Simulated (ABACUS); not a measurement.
Runs of ABACUS 3.10.1 on Hf2Pd2Se2Br2O3. The structure is monoclinic, space group Cm (No. 8). Conventional cell: a = 15.354 Å, b = 3.419 Å, c = 13.208 Å, α = 90.00°, β = 107.63°, γ = 90.00°. Hf (site symmetry m) has 3 O at 1.97 to 2.13 Å as nearest neighbours. Around Hf (site symmetry m) lie 3 O at 1.87 to 2.09 Å. Pd (site symmetry m) has 2 O at 2.23 Å and 2 Se at 2.41 Å as nearest neighbours. Around Pd (site symmetry m) lie 4 Se at 2.42 to 2.60 Å. Se (site symmetry m) is surrounded by 2 Pd at 2.42 Å and 1 Hf at 2.76 Å. Se (site symmetry m) has 4 Pd at 2.41 to 2.60 Å as nearest neighbours. Br (site symmetry m) is surrounded by 3 Hf at 2.82 to 3.06 Å and 3 O at 3.21 to 3.22 Å. Br (site symmetry m) is surrounded by 2 Hf at 2.73 Å. The cell was built by a generator and needn't be a form met in nature.

```csv
task,level,potentials or basis,U,k mesh,cutoff (eV),SCF threshold on the density,max SCF steps,eigensolver,mixing share,symmetry key,mesh quality,gap on the mesh (eV),pressure (GPa),largest force (eV/Å)
single point,PBE+U,"PseudoDojo NC SR 0.4.1 PBE standard, DZP LCAO (the cutoffs set its grid)","Hf d U = 4 eV, Pd d U = 4 eV",4 × 4 × 1,1361,1e-06,120,genelpa,0.2,-1,coarse,1.32,2.3,(a)
single point,PBE,"PseudoDojo NC SR 0.4.1 PBE standard, DZP LCAO (the cutoffs set its grid)",-,8 × 8 × 2,1361,1e-07,100,genelpa,0.7,1,not flagged,0.83,0.6,0.46
single point,PBE,"PseudoDojo NC SR 0.4.1 PBE standard, plane waves",-,8 × 8 × 2,1184,1e-08,100,dav,0.7,1,not flagged,0.83,-0.3,(c)
single point,PBE,"PseudoDojo NC FR 0.4 PBE standard, DZP LCAO (the cutoffs set its grid)",-,5 × 5 × 1,1361,1e-07,100,genelpa,0.7,1,coarse,0.64,0.3,0.48
single point,PBE,"unnamed-code NC PBE, TZDP LCAO (the cutoffs set its grid)",-,6 × 6 × 1,1361,1e-07,100,genelpa,0.7,1,coarse,0.65,0.4,0.19
single point,PBE+U,"PseudoDojo NC SR 0.4.1 PBE standard, DZP LCAO (the cutoffs set its grid)","Hf d U = 2 eV, Pd d U = 2 eV",4 × 4 × 1,1361,1e-06,120,genelpa,0.2,-1,coarse,1.12,1.4,0.63
single point,PBE+U,"PseudoDojo NC SR 0.4.1 PBE standard, DZP LCAO (the cutoffs set its grid)","Hf d U = 6 eV, Pd d U = 6 eV",4 × 4 × 1,1361,1e-06,120,genelpa,0.2,-1,coarse,1.52,3.2,(b)
```

Alike in all rows: no spin polarisation; cell as given; smearing fermi-dirac 0.05 eV.

Q: Fill in the values left out.

A: (a) 1.18; (b) 1.76; (c) 0.28.

Caveats: some runs use coarse meshes; spin-orbit coupling is left out, which moves the levels of the heavy elements; the atomic orbitals were generated for these runs and aren't a published set (some runs); this set's palladium file may shift the pressure by some GPa (some runs); the basis of atomic orbitals isn't converged, which shifts pressures, moduli and gaps (some runs); an odd mesh through Γ misses points on the zone boundary, where band edges often lie (some runs); forces of over 1 eV/Å show positions far from the minimum, so gaps and moduli don't describe the material at rest (some runs).

A k mesh can miss the band edges, and the runs leave out spin-orbit coupling on Br, Hf, Pd, Se.

Not every run made on this cell is shown here.

Run times: 7 timed runs behind this (inputs of 11 atoms) needed 29 s to 11 min of wall time each (median 33 s), on 8 MPI ranks of various AMD EPYC and Intel Xeon processors. For example: PBE band structure (2 runs), 33 to 91 s each; PBE single point (2 runs), 40 s to 11 min each. Launch command: `OMP_NUM_THREADS=1 mpirun -np 8 abacus > log`. Each time covers all that its run computed. The hosts were shared, so the times are rough.
